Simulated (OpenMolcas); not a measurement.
# Mn³⁺ among point charges: CASSCF and CASPT2 levels and susceptibility

How does a field of 2 point charges split the states of Mn³⁺, and what χT follows?

The numbers are computed with OpenMolcas 26.06 (state-averaged CASSCF and CASPT2, spin-orbit coupling by RASSI with atomic mean-field integrals), except any that are marked as measured or tabulated.

### 1 The system

```
Species                           : Mn³⁺ (manganese, Z = 25, 22 electrons)
Basis                             : ANO-RCC-VDZP [5s4p2d1f], 34 functions
Scalar Hamiltonian                : DKH2, point nucleus
Inactive shells                   : 1s 2s 2p 3s 3p
Active space                      : 4 electrons in 5 orbitals (3d)
Some configurations of this space : 3d⁴
Orbitals                          : optimised for each spin and parity, averaged over all roots
```

The outer shells:

3d4
```
3d [↑ ][↑ ][↑ ][↑ ][  ]
```

The ion sits among 2 point charges of -1.5 e arranged as a linear pair (D∞h), 1.76 Å from the ion.

Each step is its own input file, run in one work folder so that later steps find the files of earlier ones. Labels, J, g values, rates, χT and fits are worked out afterwards by a script from the matrices that RASSI stores. The input lists half of the charges; inversion (Group=XYZ) makes the rest.

### 2 GATEWAY and SEWARD: basis and integrals

a.inp

```
&GATEWAY
Coord
1

Mn 0.0 0.0 0.0
Basis=ANO-RCC-VDZP
Group=XYZ
NoMove
AngMom=0.0 0.0 0.0
AMFI
XField
1 Angstrom 0
0.000000 0.000000 1.760000 -1.500000
&SEWARD
```

The run is started by

```
$ OMP_NUM_THREADS=1 MOLCAS_MEM=1689 MOLCAS_PROJECT=a pymolcas a.inp > a.log
```

The log of the run:

```text
Basis set label: MN.ANO-RCC...5S4P2D1F.

      Electronic valence basis set:
      ------------------
      Associated Effective Charge  25.000000 au
      Associated Actual Charge     25.000000 au
      Nuclear Model: Point charge

      Shell  nPrim  nBasis  Cartesian Spherical Contaminant
         s      21       5        X
         p      15       4        X
         d      10       2                 X
         f       6       1                 X
                  Relativistic Douglas-Kroll-Hess integrals:
                    - DKH order of Hamiltonian: 2
                    - DKH order of Properties : 0
                  Atomic mean-field integrals
```

### 3 CASSCF: quintets of even parity, 5 roots

a.inp

```
&RASSCF
FileOrb=start.orb
Symmetry=1
Spin=5
nActEl=4 0 0
Inactive=3 6
Ras2=5 0
CIRoot=5 5 1
SDav=5
CIMx=300
Iter=120 100
PrWF=0.3
OrbListing=Nothing
MaxOrb=0
>>> COPY $Project.JobIph JOB001
```

start.orb holds the contracted functions of the basis, ordered by shell, or the orbitals of the step before.

The log of the run (excerpt; [...] marks lines left out):

```text
[...]
      Number of active orbitals                  5
[...]
      Spin quantum number                      2.0
[...]
      Active orbitals                            5   0
[...]
      Number of CSFs                             5
      Number of root(s) required                 5
[...]
      Convergence after  9 iterations
[...]
      Natural orbitals and occupation numbers for root  1
      sym 1:   0.000000   1.000000   1.000000   1.000000   1.000000
      Natural orbitals and occupation numbers for root  2
      sym 1:   1.000000  -0.000000   1.000000   1.000000   1.000000
      Natural orbitals and occupation numbers for root  3
      sym 1:   1.000000  -0.000000   1.000000   1.000000   1.000000
::    RASSCF root number  1 Total energy:  -1158.15046847
::    RASSCF root number  2 Total energy:  -1158.12964818
::    RASSCF root number  3 Total energy:  -1158.12964818
::    RASSCF root number  4 Total energy:  -1158.09248532
::    RASSCF root number  5 Total energy:  -1158.09248532
```

### 4 Reference wave functions, triplets of even parity, 45 roots

a.inp

```
&RASSCF
FileOrb=start.orb
Symmetry=1
Spin=3
nActEl=4 0 0
Inactive=3 6
Ras2=5 0
CIRoot=45 45 1
SDav=45
CIMx=300
Iter=120 100
PrWF=0.3
OrbListing=Nothing
MaxOrb=0
>>> COPY $Project.JobIph JOB002
```

The log of the run (excerpt; [...] marks lines left out):

```text
[...]
      Number of active orbitals                  5
[...]
      Spin quantum number                      1.0
[...]
      Active orbitals                            5   0
[...]
      Number of CSFs                            45
      Number of root(s) required                45
[...]
      Convergence after  7 iterations
[...]
      Natural orbitals and occupation numbers for root  1
      sym 1:   0.979723   1.000000   0.040554   1.000000   0.979723
      Natural orbitals and occupation numbers for root  2
      sym 1:   0.979723   1.000000   0.040554   1.000000   0.979723
      Natural orbitals and occupation numbers for root  3
      sym 1:   1.130426   0.748528   0.242092   0.748528   1.130426
::    RASSCF root number  1 Total energy:  -1158.03760801
::    RASSCF root number  2 Total energy:  -1158.03760801
::    RASSCF root number  3 Total energy:  -1158.03604474
[...]
::    RASSCF root number 27 Total energy:  -1157.96610381
::    RASSCF root number 28 Total energy:  -1157.96610381
::    RASSCF root number 29 Total energy:  -1157.96564319
::    RASSCF root number 30 Total energy:  -1157.96564319
```

### 5 Reference wave functions, singlets of even parity, 50 roots

a.inp

```
&RASSCF
FileOrb=start.orb
Symmetry=1
Spin=1
nActEl=4 0 0
Inactive=3 6
Ras2=5 0
CIRoot=50 50 1
SDav=50
CIMx=300
Iter=120 100
PrWF=0.3
OrbListing=Nothing
MaxOrb=0
>>> COPY $Project.JobIph JOB003
```

The run is started by

```
$ OMP_NUM_THREADS=1 MOLCAS_MEM=1689 MOLCAS_PROJECT=a pymolcas a.inp > a.log
```

The log of the run (excerpt; [...] marks lines left out):

```text
[...]
      Number of active orbitals                  5
[...]
      Spin quantum number                      0.0
[...]
      Active orbitals                            5   0
[...]
      Number of CSFs                            50
      Number of root(s) required                50
[...]
      Convergence after  7 iterations
[...]
      Natural orbitals and occupation numbers for root  1
      sym 1:   1.000000   1.000000  -0.000000   1.000000   1.000000
      Natural orbitals and occupation numbers for root  2
      sym 1:   1.000000   1.000000  -0.000000   1.000000   1.000000
      Natural orbitals and occupation numbers for root  3
      sym 1:   0.831898   1.065968   0.204268   0.831898   1.065968
::    RASSCF root number  1 Total energy:  -1157.99217098
::    RASSCF root number  2 Total energy:  -1157.99217098
::    RASSCF root number  3 Total energy:  -1157.97835225
[...]
::    RASSCF root number 27 Total energy:  -1157.91864875
::    RASSCF root number 28 Total energy:  -1157.90761346
::    RASSCF root number 29 Total energy:  -1157.90761346
::    RASSCF root number 30 Total energy:  -1157.88434127
```

### 6 State interaction with spin-orbit coupling

a.inp

```
&RASSI
NrOfJobIphs=3 5 45 50
1 2 3 4 5
1 2 3 4 5 6 7 8 9 10 11 12 13 14 15 16 17 18 19 20 21 22 23 24 25 26 27
28 29 30 31 32 33 34 35 36 37 38 39 40 41 42 43 44 45
1 2 3 4 5 6 7 8 9 10 11 12 13 14 15 16 17 18 19 20 21 22 23 24 25 26 27
28 29 30 31 32 33 34 35 36 37 38 39 40 41 42 43 44 45 46 47 48 49 50
IphNames
JOB001
JOB002
JOB003
EJob
SpinOrbit
DIPRint=1.0
SOCoupling=1000.0
Subsets=2
Property=9
'ANGMOM' 1 'ANGMOM' 2 'ANGMOM' 3 'MLTPL  1' 1 'MLTPL  1' 2 'MLTPL  1' 3
'AMFI' 1 'AMFI' 2 'AMFI' 3
SOProperty=3
'ANGMOM' 1 'ANGMOM' 2 'ANGMOM' 3
```

The run is started by

```
$ OMP_NUM_THREADS=1 MOLCAS_MEM=1689 MOLCAS_PROJECT=a pymolcas a.inp > a.log
```

The log of the run:

```text
SPIN-FREE ENERGIES:
  (Shifted by EMIN (a.u.) =      -1158.1504684739)

 SF State       Relative EMIN(au)   Rel lowest level(eV)    D:o, cm**(-1)      L_eff

     1             0.0000000000        0.0000000000              0.0000         2.0
     2             0.0208202987        0.5665491885           4569.5274         2.0
     3             0.0208202987        0.5665491885           4569.5274         2.0
     4             0.0579831537        1.5778019909          12725.8313         2.0
     5             0.0579831537        1.5778019909          12725.8313         2.0
     6             0.1128604647        3.0710896956          24770.0089         4.8
     7             0.1128604647        3.0710896956          24770.0089         4.8
     8             0.1144237337        3.1136284126          25113.1068         4.7
     9             0.1144237337        3.1136284126          25113.1068         4.7
    10             0.1247228397        3.3938813644          27373.4993         5.0
    11             0.1247228397        3.3938813644          27373.4993         5.0
    12             0.1247954438        3.3958570235          27389.4340         4.6
    13             0.1247954438        3.3958570235          27389.4340         4.6
    14             0.1287445848        3.5033186248          28256.1703         2.4
    15             0.1289285518        3.5083246203          28296.5464         3.4
    16             0.1289285518        3.5083246203          28296.5464         3.4
    17             0.1314784474        3.5777108151          28856.1838         3.2
    18             0.1314784474        3.5777108151          28856.1838         3.2
    19             0.1374472434        3.7401300300          30166.1831         4.0
    20             0.1374472434        3.7401300300          30166.1831         4.0
    21             0.1438081167        3.9132182087          31562.2334         3.7
    22             0.1453801184        3.9559945546          31907.2479         4.9
    23             0.1473058690        4.0083968970          32329.9013         2.1
    24             0.1473058690        4.0083968970          32329.9013         2.1
    25             0.1498937525        4.0788167945          32897.8761         3.2
    26             0.1498937525        4.0788167945          32897.8761         3.2
    51             0.1582974917        4.3074941877          34742.2836         6.0
    52             0.1582974917        4.3074941877          34742.2836         6.0
    27             0.1644375516        4.4745737310          36089.8710         3.8
    28             0.1644375516        4.4745737310          36089.8710         3.8
    29             0.1676812863        4.5628402488          36801.7885         2.1
    53             0.1721162204        4.6835209513          37775.1440         4.7
    54             0.1748191621        4.7570717422          38368.3712         4.7
    55             0.1748191621        4.7570717422          38368.3712         4.7
    56             0.1792265889        4.8770039366          39335.6895         6.0
    57             0.1792265889        4.8770039366          39335.6895         6.0
    58             0.1804337189        4.9098516160          39600.6239         4.6
    59             0.1804337189        4.9098516160          39600.6239         4.6
    31             0.1812680490        4.9325548967          39783.7382         4.1
    30             0.1812680490        4.9325548967          39783.7382         4.1
Eigenvalues of complex Hamiltonian:
   -----------------------------------
  (Shifted by EMIN (a.u.) =      -1158.1504684739)

 SO State       Relative EMIN(au)   Rel lowest level(eV)    D:o, cm**(-1)     J-value

     1            -0.0002698425        0.0000000000              0.0000         2.8
     2            -0.0002319531        0.0010310240              8.3158         2.6
     3            -0.0002319531        0.0010310240              8.3158         2.6
     4            -0.0001181114        0.0041288149             33.3011         2.3
     5            -0.0001181114        0.0041288149             33.3011         2.3
     6             0.0199205314        0.5494080632           4431.2749         2.3
     7             0.0199205314        0.5494080632           4431.2749         2.3
     8             0.0202908935        0.5594861310           4512.5600         2.7
     9             0.0204269587        0.5631886517           4542.4228         2.9
    10             0.0207885667        0.5730285062           4621.7866         2.9
    11             0.0207885667        0.5730285062           4621.7866         2.9
    12             0.0212008806        0.5842481401           4712.2790         2.7
    13             0.0212008806        0.5842481401           4712.2790         2.7
    14             0.0216054491        0.5952570112           4801.0716         2.2
    15             0.0216054491        0.5952570112           4801.0716         2.2
    16             0.0561805210        1.5360926465          12389.4227         1.6
    17             0.0561806899        1.5360972419          12389.4598         1.6
    18             0.0570782520        1.5605211509          12586.4519         2.2
    19             0.0570782520        1.5605211509          12586.4519         2.2
    20             0.0579413559        1.5840074049          12775.8813         2.4
    21             0.0579413559        1.5840074049          12775.8813         2.4
    22             0.0587727405        1.6066305317          12958.3491         2.2
    23             0.0587727405        1.6066305317          12958.3491         2.2
    24             0.0595748134        1.6284560478          13134.3838         1.6
    25             0.0595748134        1.6284560478          13134.3838         1.6
    26             0.1119673726        3.0541302118          24633.2214         2.6
    27             0.1119673726        3.0541302118          24633.2214         2.6
    28             0.1119804226        3.0544853212          24636.0856         2.6
    29             0.1119804226        3.0544853212          24636.0856         2.6
    30             0.1127568288        3.0756124095          24806.4870         3.0
    31             0.1127568288        3.0756124095          24806.4870         3.0
    32             0.1145080143        3.1232645942          25190.8278         3.7
    33             0.1145080143        3.1232645942          25190.8278         3.7
    34             0.1146102969        3.1260478469          25213.2763         4.2
    35             0.1146102969        3.1260478469          25213.2763         4.2
    36             0.1147327137        3.1293789781          25240.1436         4.1
    37             0.1147327137        3.1293789781          25240.1436         4.1
    38             0.1237910485        3.3758688250          27228.2183         4.4
    39             0.1237910485        3.3758688250          27228.2183         4.4
    40             0.1238776709        3.3782259403          27247.2298         2.2
    41             0.1238776709        3.3782259403          27247.2298         2.2
Weights of the five most important spin-orbit-free states for each spin-orbit state.

 SO State  Total energy (au)           Spin-free states, spin, and weights
 -------------------------------------------------------------------------------------------------------
    1        -0.000270       1 2.0  0.9907    2 2.0  0.0043    3 2.0  0.0043   14 1.0  0.0005   23 1.0  0.0000
    2        -0.000232       1 2.0  0.9923    2 2.0  0.0041    3 2.0  0.0030   14 1.0  0.0004   23 1.0  0.0001
    3        -0.000232       1 2.0  0.9923    3 2.0  0.0041    2 2.0  0.0030   14 1.0  0.0004   24 1.0  0.0001
    4        -0.000118       1 2.0  0.9970    3 2.0  0.0013    2 2.0  0.0013   24 1.0  0.0001   23 1.0  0.0001
    5        -0.000118       1 2.0  0.9970    3 2.0  0.0013    2 2.0  0.0013   24 1.0  0.0001   23 1.0  0.0001
    6         0.019921       2 2.0  0.4985    3 2.0  0.4985    1 2.0  0.0026   29 1.0  0.0003   40 1.0  0.0001
    7         0.019921       3 2.0  0.4985    2 2.0  0.4985    1 2.0  0.0026   29 1.0  0.0003   40 1.0  0.0001
    8         0.020291       3 2.0  0.4994    2 2.0  0.4994    5 2.0  0.0003    4 2.0  0.0003   19 1.0  0.0001
    9         0.020427       3 2.0  0.4950    2 2.0  0.4950    1 2.0  0.0086   29 1.0  0.0003    4 2.0  0.0003
   10         0.020789       3 2.0  0.9919    1 2.0  0.0045    2 2.0  0.0019    5 2.0  0.0004    4 2.0  0.0004
   11         0.020789       2 2.0  0.9919    1 2.0  0.0045    3 2.0  0.0019    4 2.0  0.0004    5 2.0  0.0004
   12         0.021201       2 2.0  0.4979    3 2.0  0.4979    1 2.0  0.0026    4 2.0  0.0004    5 2.0  0.0004
```

These steps took 18 s in all on 1 thread of Arm Neoverse V2, shared host.

States without spin-orbit coupling:

| state | degeneracy | E (cm-1) | free-ion L (%) |
| --- | --- | --- | --- |
| 5Sigma | 1 | 0 | D (100) |
| 5Pi | 2 | 4570 | D (100) |
| 5Delta | 2 | 12726 | D (100) |
| 3Gamma | 2 | 24770 | H (79) |
| 3Phi | 2 | 25113 | H (70) |
| 3H | 2 | 27373 | H (100) |
| 3Delta | 2 | 27389 | H (61) |
| 3Sigma | 1 | 28256 | F (54) |
| 3Pi | 2 | 28297 | G (34) |
| 3Delta | 2 | 28856 | F (67) |
| 3Pi | 2 | 30166 | H (52) |
| 3Sigma | 1 | 31562 | G (82) |
| 3Sigma | 1 | 31907 | H (94) |
| 3Pi | 2 | 32330 | P (67) |
| 3Phi | 2 | 32898 | F (83) |
| 1I | 2 | 34742 | I (100) |
| 3Pi | 2 | 36090 | G (37) |
| 3Sigma | 1 | 36802 | P (55) |
| 1Sigma | 1 | 37775 | G (63) |
| 1Pi | 2 | 38368 | G (64) |
| 1H | 2 | 39336 | I (100) |
| 1Delta | 2 | 39601 | G (68) |
| 3Delta | 2 | 39784 | G (54) |
| 3Phi | 2 | 40463 | G (52) |

With spin-orbit coupling:

```
E (cm-1)  Degeneracy  2S+1                g
     0.0           1     5                 
     8.3           2     5   0.00 0.00 4.00
    33.3           2     5   0.00 0.00 8.00
    4431           2     5   0.00 0.00 5.99
    4513           1     5                 
    4542           1     5                 
    4622           2     5   0.00 0.00 2.02
    4712           2     5   0.00 0.00 6.01
    4801           2     5  0.00 0.00 10.01
   12389           2     5   0.00 0.00 4.01
   12586           2     5                 
   12776           2     5   0.00 0.00 4.00
   12958           2     5   0.00 0.00 8.00
   13134           2     5  0.00 0.00 12.01
   24633           2     3   0.00 0.00 8.48
   24636           2     3   0.00 0.00 4.50
   24806           2     3  0.00 0.00 11.98
   25191           2     3   0.00 0.00 2.04
   25213           2     3   0.00 0.00 9.51
   25240           2     3   0.00 0.00 5.56
   27228           2     3   0.00 0.00 7.96
   27247           2     3   0.00 0.00 6.03
   27277           2     3   0.00 0.00 4.43
   27449           2     3  0.00 0.00 10.02
```

The table of states holds 24 of 58 computed; the rest, higher up, is left out. Principal g values are given for doublets only; a zero marks a field direction without first-order Zeeman splitting.

Powder χT (cm³ K/mol): 0.88 at 2 K, 1.81 at 5 K, 2.28 at 10 K, 2.53 at 20 K, 2.70 at 50 K, 2.75 at 100 K, 2.77 at 150 K, 2.79 at 200 K, 2.80 at 250 K, 2.81 at 300 K.

Orbitals of the lowest block (energies include the constant potential of the surroundings):

| shell | space | energy (hartree) | mean occupation | ⟨r²⟩ (bohr²) |
| --- | --- | --- | --- | --- |
| 1s | inactive | -242.9428 | 2.000 | 0.00495 |
| 2s | inactive | -30.0146 | 2.000 | 0.0910 |
| 2p | inactive | -25.3712 | 6.000 | 0.0745 |
| 3s | inactive | -4.3247 | 2.000 | 0.828 |
| 3p | inactive | -2.9226 | 6.000 | 0.937 |
| 3d | RAS2 |  | 4.000 | 1.35 |

[end of part 1 of 2]
